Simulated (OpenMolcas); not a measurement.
**A workflow on CH3ClFIn (SMILES [CH3][In]([F])[Cl])**

Aim: the energy (HF/ANO-R0), then the energy (CASSCF(2,2)/ANO-R1), then the energy along one coordinate (CASPT2(2,2)/ANO-R1), then the energy along one coordinate (SC-NEVPT2(2,2)/ANO-R1), then an energy scan (MC-PDFT[tPBE](2,2)/ANO-R1) of CH3ClFIn. 

The calculation is run with OpenMolcas 26.06.

### Step 1. The system as given

CH3ClFIn: 7 atoms, total charge 0, spin state singlet. SMILES: `[CH3][In]([F])[Cl]`. The coordinates come from a PBE0-D4/def2-TZVP relaxation.

Bond lengths: C1–In2 2.122 Å, In2–F3 1.947 Å, In2–Cl4 2.316 Å, C1–H5 1.089 Å, C1–H6 1.090 Å, C1–H7 1.088 Å. Angles: C1–In2–F3 121.8°, C1–In2–Cl4 129.4°, F3–In2–Cl4 108.8°, In2–C1–H5 109.1°, In2–C1–H6 108.9°, In2–C1–H7 109.1°, H5–C1–H6 109.2°, H5–C1–H7 110.4°, H6–C1–H7 110.2°.

### Step 2. A single-point energy at HF/ANO-R0 (sfX2C) (run 1)

The input, coord.xyz:

```xyz
7

C     -0.390800     0.951400     0.427300
In     0.391000    -0.846100    -0.384300
F      2.306000    -1.125500    -0.600500
Cl    -0.728400    -2.728700    -1.135500
H     -1.112900     1.373000    -0.270800
H     -0.891300     0.725700     1.368500
H      0.426300     1.650400     0.595200
```

The input, step1.input:

```
>>> EXPORT MOLCAS_PRINT=2
&GATEWAY
Coord=coord.xyz
Basis=ANO-R0
Group=NoSym
&SEWARD
&SCF
PrOrbitals=0
&LOCALISATION
Occupied
Freeze
Pipek-Mezey
&LOCALISATION
FileOrb=$Project.LocOrb
Virtual
Pipek-Mezey
```

Run with:

```sh
$ export MOLCAS_MEM=1860
$ pymolcas step1.input > step1.log
```

Log (excerpt; [...] marks lines left out):

```text
--- Start Module: gateway ---
[...]
--- Stop Module: gateway /rc=_RC_ALL_IS_WELL_ ---
[...]
      Basis functions           49
[...]
       Convergence after  13 Iterations
[...]
::    Total SCF energy                              -6478.0263929663
[...]
      Total spin, S                                     0.0000000000
[...]
      Total electronic charge=   84.000000
      Total            charge=   -0.000000
[...]
      Dipole Moment (debye):
      Origin of the operator (angstrom)=    0.3099   -1.0812   -0.4809
                   X= -1.1045E-01               Y=  1.6430E+00               Z=  7.0737E-01           Total=  1.7922E+00
      Quadrupole Moment (debye*angstrom):
[...]
--- Start Module: localisation ---
[...]
--- Stop Module: localisation /rc=_RC_ALL_IS_WELL_ ---
--- Start Module: localisation ---
[...]
--- Stop Module: localisation /rc=_RC_ALL_IS_WELL_ ---
[...]
```

It took 11 s on 1 thread of AMD EPYC 7R43 (Zen 3), shared host; peak memory 0.41 GiB.

### Step 3. The energy at CASSCF(2,2)/ANO-R1 (sfX2C, RICD fitting) (run 2)

coord.xyz is that of step 2.

The input, step2.input:

```
&GATEWAY
Coord=coord.xyz
Basis=ANO-R0
Group=NoSym
&SEWARD
&RASSCF
FileOrb=$CurrDir/step1.LocOrb
Alter=2
1 39 42
1 43 46
Spin=1
Nactel=2 0 0
Inactive=41
Ras2=2
OrbListing=Nothing
>>> COPY $Project.RunFile RUNFIL1
>>> COPY $Project.RasOrb INPORB
&GATEWAY
Coord=coord.xyz
Basis=ANO-R1
Group=NoSym
RICD
&SEWARD
>>> COPY $Project.RunFile RUNFIL2
&EXPBAS
&RASSCF
FileOrb=$Project.ExpOrb
Spin=1
Nactel=2 0 0
Inactive=41
Ras2=2
OrbListing=Nothing
```

Run with:

```sh
$ export MOLCAS_MEM=1860
$ pymolcas step2.input > step2.log
```

Log (excerpt; [...] marks lines left out):

```text
--- Start Module: gateway ---
[...]
      Basis functions           49
[...]
      Number of active orbitals                  2
[...]
      Spin quantum number                      0.0
[...]
      Active orbitals                            2
[...]
      Number of CSFs                             3
[...]
      Number of root(s) required                 1
[...]
      Convergence after 17 iterations
[...]
      printout of CI-coefficients larger than  0.05 for root  1
      energy=   -6478.052156
      conf/sym  11     Coeff  Weight
             1  20   0.98198 0.96428
             3  02  -0.18898 0.03572
      Natural orbitals and occupation numbers for root  1
      sym 1:   1.928570   0.071430
      ************************************************************************************************************************
      *                                                    Final results                                                     *
[...]
::    RASSCF root number  1 Total energy:  -6478.05215559
[...]
      Basis functions          104
[...]
      Convergence after 25 iterations
[...]
::    RASSCF root number  1 Total energy:  -6478.53186048
[...]
      Total electronic charge=   84.000000
      Total            charge=   -0.000000
[...]
```

Run time: 53 s. Hardware: 1 thread of AMD EPYC 7R43 (Zen 3), shared host; peak memory 0.41 GiB.

### Step 4. An energy scan at CASPT2(2,2)/ANO-R1 (sfX2C, RICD fitting, ipea shift 0.25 Eh, pt2 variant SS) (run 3)

The input, step3.inp:

```
>>> COPY $CurrDir/step2.RasOrb $Project.RasOrb
>>> ForEach K in (1, 2, 3, 4, 5, 6, 7, 8, 9)

&GATEWAY
 COORD=$CurrDir/point$K.xyz
 BASIS=ANO-R1
 GROUP=NoSym
 RICD

&SEWARD

&RASSCF
 FILEORB=$Project.RasOrb
 SPIN=1
 NACTEL=2 0 0
 INACTIVE=41
 RAS2=2
 ORBLISTING=Nothing

&CASPT2
 IMAGINARY=0.2
 FROZEN=25
>>> EndDo
```

Run with:

```sh
$ export MOLCAS_MEM=1860
$ pymolcas step3.inp > step3.log
```

Log:

```text
--- Start Module: gateway ---

                                              &GATEWAY

                       available to each process: 1.9 GB of memory, 1 thread

++    Symmetry information:
      ---------------------

                    Character Table for C1

                             E
                    a        1  x, y, xy, Rz, z, xz, Ry, yz, Rx, I
--

++    Basis set information:
      ----------------------

      Basis set label: C.ANO-R...3S2P1D.

      Electronic valence basis set:
      ------------------
      Associated Effective Charge   6.000000 au
      Associated Actual Charge      6.000000 au
      Nuclear Model: Finite nucleus - Gaussian distribution
        Gaussian exponent, Xi/bohr**(-2):  6.80775E+08

      Shell  nPrim  nBasis  Cartesian Spherical Contaminant
         s      12       3        X
         p       7       2        X
         d       3       1                 X

      Basis set label: IN.ANO-R...6S5P3D1F.

      Electronic valence basis set:
      ------------------
      Associated Effective Charge  49.000000 au
      Associated Actual Charge     49.000000 au
      Nuclear Model: Finite nucleus - Gaussian distribution
        Gaussian exponent, Xi/bohr**(-2):  1.95486E+08

      Shell  nPrim  nBasis  Cartesian Spherical Contaminant
         s      23       6        X
         p      18       5        X
         d      12       3                 X
         f       6       1                 X

      Basis set label: F.ANO-R...3S2P1D.

      Electronic valence basis set:
      ------------------
      Associated Effective Charge   9.000000 au
      Associated Actual Charge      9.000000 au
      Nuclear Model: Finite nucleus - Gaussian distribution
        Gaussian exponent, Xi/bohr**(-2):  5.35469E+08

      Shell  nPrim  nBasis  Cartesian Spherical Contaminant
         s      13       3        X
         p       8       2        X
         d       4       1                 X

      Basis set label: CL.ANO-R...4S3P1D.

      Electronic valence basis set:
      ------------------
      Associated Effective Charge  17.000000 au
      Associated Actual Charge     17.000000 au
      Nuclear Model: Finite nucleus - Gaussian distribution
        Gaussian exponent, Xi/bohr**(-2):  3.84638E+08

      Shell  nPrim  nBasis  Cartesian Spherical Contaminant
         s      17       4        X
         p      11       3        X
         d       7       1                 X

      Basis set label: H.ANO-R...2S1P.

      Electronic valence basis set:
      ------------------
      Associated Effective Charge   1.000000 au
      Associated Actual Charge      1.000000 au
      Nuclear Model: Finite nucleus - Gaussian distribution
        Gaussian exponent, Xi/bohr**(-2):  2.12482E+09

      Shell  nPrim  nBasis  Cartesian Spherical Contaminant
         s       7       2        X
         p       4       1        X
--

++    Molecular structure info:
      -------------------------

                    ************************************************
                    **** Cartesian Coordinates / bohr, angstrom ****
                    ************************************************

     Center  Label                x              y              z                     x              y              z
        1      C1              -0.377397       1.745200       0.766711             -0.199710       0.923520       0.405726
        2      IN2              1.099991      -1.651583      -0.766991              0.582090      -0.873980      -0.405874
        3      F3               4.357708      -2.126887      -1.134781              2.306000      -1.125500      -0.600500
        4      CL4             -1.015369      -5.209181      -2.186553             -0.537310      -2.756580      -1.157074
        5      H5              -1.741968       2.541908      -0.552507             -0.921810       1.345120      -0.292374
        6      H6              -1.323205       1.318689       2.545321             -0.700210       0.697820       1.346926
        7      H7               1.166698       3.066118       1.083996              0.617390       1.622520       0.573626

                    ***************************************
                    *    InterNuclear Distances / bohr    *
                    ***************************************

               1 C1            2 IN2           3 F3            4 CL4           5 H5            6 H6
    1 C1       0.000000
    2 IN2      4.009121        0.000000
    3 F3       6.405463        3.312689        0.000000
    4 CL4      7.582361        4.375661        6.283050        0.000000
    5 H5       2.058430        5.070316        7.703425        7.954712        0.000000
    6 H6       2.059106        5.066143        7.595256        8.068363        3.356809        0.000000
    7 H7       2.056630        5.068265        6.486356        9.161795        3.378354        3.374700

               7 H7
    7 H7       0.000000

                    *******************************************
                    *    InterNuclear Distances / angstrom    *
                    *******************************************

[... 150 lines left out ...]
                                         RASSCF iterations: Energy and convergence statistics
[... 22 lines left out ...]
      energy=   -6478.512334
[... 11 lines left out ...]
++    Final optimization conditions:
[... 17 lines left out ...]
      Von Neumann Entropy (Root   1) =  0.06132
[... 118 lines left out ...]
 ###    WARNING: User changed nr of frozen orbitals.                         ###
[... 87 lines left out ...]
      Reference energy:       -6478.5123344430
[... 245 lines left out ...]
      Nuclear repulsion energy =  476.70263182
[... 90 lines left out ...]
      printout of CI-coefficients larger than  0.05 for root  1
[... 9 lines left out ...]
      *                                                    Final results                                                     *
[... 19 lines left out ...]
::    RASSCF root number  1 Total energy:  -6478.53186373
[... 106 lines left out ...]
      Spin density orbitals for root   1 are written to the SPDORB.1 file
[... 97 lines left out ...]
  FINAL CASPT2 RESULT:
[... 30 lines left out ...]
::    CASPT2 Root  1     Total energy:  -6479.37732192
[... 304 lines left out ...]
      Note: transformation to natural orbitals
[... 8 lines left out ...]
      Natural orbitals and occupation numbers for root  1
[... 20 lines left out ...]
      Final state energy(ies):
[... 109 lines left out ...]
      Natural orbitals for root   1 are written to the RASORB.1 file
[... 72 lines left out ...]
 Compute H0 matrices for state    1
[... 33 lines left out ...]
      Reference weight:           0.81336
[... 319 lines left out ...]
      Convergence after 19 iterations
[... 12 lines left out ...]
      conf/sym  11     Coeff  Weight
[... 14 lines left out ...]
      RASSCF energy for state  1                  -6478.48294811
[... 42 lines left out ...]
      Dipole Moment (debye):
[... 129 lines left out ...]
      Imaginary shift                            0.20
[... 49 lines left out ...]
      Total energy:           -6479.3222881645
[... 310 lines left out ...]
                                         RASSCF iterations: Energy and convergence statistics
[... 19 lines left out ...]
      conf/sym  11     Coeff  Weight
[... 14 lines left out ...]
      RASSCF energy for state  1                  -6478.43958940
[... 42 lines left out ...]
      Dipole Moment (debye):
[... 130 lines left out ...]
      Imaginary shift                            0.20
[... 50 lines left out ...]
      Total energy:           -6479.2744651271
[... 310 lines left out ...]
                                         RASSCF iterations: Energy and convergence statistics
[... 22 lines left out ...]
      energy=   -6478.411314
[... 11 lines left out ...]
++    Final optimization conditions:
[... 17 lines left out ...]
      Von Neumann Entropy (Root   1) =  0.77213
[... 117 lines left out ...]
 ###    WARNING: User changed nr of frozen orbitals.                         ###
[... 87 lines left out ...]
      Reference energy:       -6478.4113139320
[... 245 lines left out ...]
      Nuclear repulsion energy =  405.47442595
[... 90 lines left out ...]
      printout of CI-coefficients larger than  0.05 for root  1
[... 9 lines left out ...]
      *                                                    Final results                                                     *
[... 19 lines left out ...]
::    RASSCF root number  1 Total energy:  -6478.40137137
[... 106 lines left out ...]
      Spin density orbitals for root   1 are written to the SPDORB.1 file
[... 96 lines left out ...]
  FINAL CASPT2 RESULT:
[... 30 lines left out ...]
::    CASPT2 Root  1     Total energy:  -6479.22123261
[... 304 lines left out ...]
      Note: transformation to natural orbitals
[... 8 lines left out ...]
      Natural orbitals and occupation numbers for root  1
[... 20 lines left out ...]
      Final state energy(ies):
[... 109 lines left out ...]
      Natural orbitals for root   1 are written to the RASORB.1 file
[... 72 lines left out ...]
 Compute H0 matrices for state    1
[... 32 lines left out ...]
      Reference weight:           0.81638
[... 319 lines left out ...]
      Convergence after 10 iterations
[... 12 lines left out ...]
      conf/sym  11     Coeff  Weight
[... 14 lines left out ...]
      RASSCF energy for state  1                  -6478.39834367
[... 42 lines left out ...]
      Dipole Moment (debye):
[... 58 lines left out ...]
      NBO located      1.000 non-bonded electrons on atom IN2
      NBO located      1.000 non-bonded electrons on atom IN2
      NBO located      1.000 non-bonded electrons on atom IN2
      NBO located      1.000 non-bonded electrons on atom IN2
      NBO located      1.000 non-bonded electrons on atom F3
      NBO located      1.001 non-bonded electrons on atom F3
      NBO located      1.016 non-bonded electrons on atom F3
      NBO located      0.999 non-bonded electrons on atom CL4
      NBO located      1.000 non-bonded electrons on atom CL4
      NBO located      1.000 non-bonded electrons on atom CL4
      NBO located      1.000 non-bonded electrons on atom CL4
      NBO located      1.000 non-bonded electrons on atom CL4
      The remaining   10.548 electrons are to be considered as diffuse
--

--

      Average orbitals are written to the RASORB file
      Natural orbitals for root   1 are written to the RASORB.1 file
      Spin density orbitals for root   1 are written to the SPDORB.1 file

--- Stop Module: rasscf /rc=_RC_ALL_IS_WELL_ ---
--- Module rasscf spent 9 seconds ---

--- Start Module: caspt2 ---

                                              &CASPT2

                       available to each process: 1.9 GB of memory, 1 thread

 ###############################################################################
 ###    WARNING: User changed nr of frozen orbitals.                         ###
 ###############################################################################

++    Wave function specifications:
      -----------------------------

      Number of closed shell electrons          32
      Number of electrons in active shells       2
      Max number of holes in RAS1 space          0
      Max number of electrons in RAS3 space      0
      Number of inactive orbitals               16
      Number of active orbitals                  2
      Number of secondary orbitals              61
      Spin quantum number                      0.0
      State symmetry                             1
      Number of CSFs                             3
      Number of CASSCF root(s) available         1
      CASPT2 state passed to geometry opt.       1
      A file JOBMIX will be created
      This is a CASSCF or RASSCF reference function
--

++    Orbital specifications:
      -----------------------

      Symmetry species                           1
                                                 a
      Frozen orbitals                           25
      Inactive orbitals                         16
      Active orbitals                            2
      Secondary orbitals                        61
      Deleted orbitals                           0
      Number of basis functions                104
--

++    CASPT2 specifications:
      ----------------------

      Type of calculation                        SS-CASPT2
      Fock operator                              state-specific
      IPEA shift                                 0.25
      Real shift                                 0.00
      Imaginary shift                            0.20
      The input orbitals will be transformed to quasi-canonical
--

--------------------------------------------------------------------------------
 Estimated memory requirements:
  POLY3 :                   250070
  RHS:                      789316
  SIGMA :                   764352
  PRPCTL:                        0
 Available workspace:    232485298

++ CASPT2 computation for group   1

********************************************************************************
 Multi-State initialization phase begins for group   1
--------------------------------------------------------------------------------
********************************************************************************
 Compute H0 matrices for state    1
--------------------------------------------------------------------------------
--------------------------------------------------------------------------------
 H0 matrices have been computed.

********************************************************************************
  CASPT2 EQUATION SOLUTION
--------------------------------------------------------------------------------

  Total nr of CASPT2 parameters:
   Before reduction:      643535
   After  reduction:      633165

 Variance of |WF0>:       3.6471785606

 The contributions to the second order correlation energy in atomic units.
-----------------------------------------------------------------------------------------------------------------------------
  IT.      VJTU        VJTI        ATVX        AIVX        VJAI        BVAT        BJAT        BJAI        TOTAL       RNORM
-----------------------------------------------------------------------------------------------------------------------------
   1     0.000000   -0.000003    0.000000   -0.011315   -0.025212   -0.000004   -0.069985   -0.707715   -0.814235    0.000821
   2     0.000000   -0.000003    0.000000   -0.011339   -0.025218   -0.000004   -0.070026   -0.707721   -0.814311    0.000063
   3     0.000000   -0.000003    0.000000   -0.011339   -0.025218   -0.000004   -0.070027   -0.707721   -0.814313    0.000008
-----------------------------------------------------------------------------------------------------------------------------

  FINAL CASPT2 RESULT:

      Reference energy:       -6478.3983436704
      E2 (Non-variational):      -0.8143119384
      Shift correction:          -0.0032067799
      E2 (Variational):          -0.8175187183
      Total energy:           -6479.2158623887
      Residual norm:              0.0000005664
      Reference weight:           0.81655

      Contributions to the CASPT2 correlation energy
      Active & Virtual Only:         -0.0000042068
      One Inactive Excited:          -0.0813653405
      Two Inactive Excited:          -0.7329423911

++ Denominators, etc.
--------------------------------------------------------------------------------------------------------------
 Report on small energy denominators, large coefficients, and large energy contributions.
CASE  SYMM ACTIVE-MIX  NON-ACTIVE INDICES          DENOMINATOR     RHS VALUE       COEFFICIENT     CONTRIBUTION
VJTU     1  Mu1.0001  In1.038                       0.27621782      0.00000568      0.00015470      0.00000000
VJTU     1  Mu1.0001  In1.039                       0.19246669      0.00000158      0.00006248      0.00000000
VJTU     1  Mu1.0001  In1.040                       0.18552852     -0.00000000      0.00000006     -0.00000000
[... 25 lines of this table left out ...]
BJAIM    1  Se1.060 In1.040 Se1.060 In1.041         2.39010618      0.08384675     -0.03485160     -0.00292219
--

   (Skipping property calculation,
    use PROP keyword to activate)
--

  Total CASPT2 energies:
::    CASPT2 Root  1     Total energy:  -6479.21586239

  A NEW JOBIPH FILE NAMED 'JOBMIX' IS PREPARED.
********************************************************************************
--- Stop Module: caspt2 /rc=_RC_ALL_IS_WELL_ ---
--- Module caspt2 spent 3 seconds ---

>>> END FOREACH

.##################.
.# Happy landing! #.
.##################.

    Timing: Wall=328.68 User=300.94 System=26.34
```

Wall time 5.5 min (1 thread of AMD EPYC 7R43 (Zen 3), shared host); peak memory 0.29 GiB.

The scan, from its lowest point:

```tsv
F3–In2 (Å)	energy (kJ/mol)
1.753	37.4
1.947	0.0
2.142	42.4
2.434	144.5
2.824	270.1
3.310	368.7
3.895	409.8
4.674	421.3
5.842	423.9
```

(Part 1 of 3 ends here.)
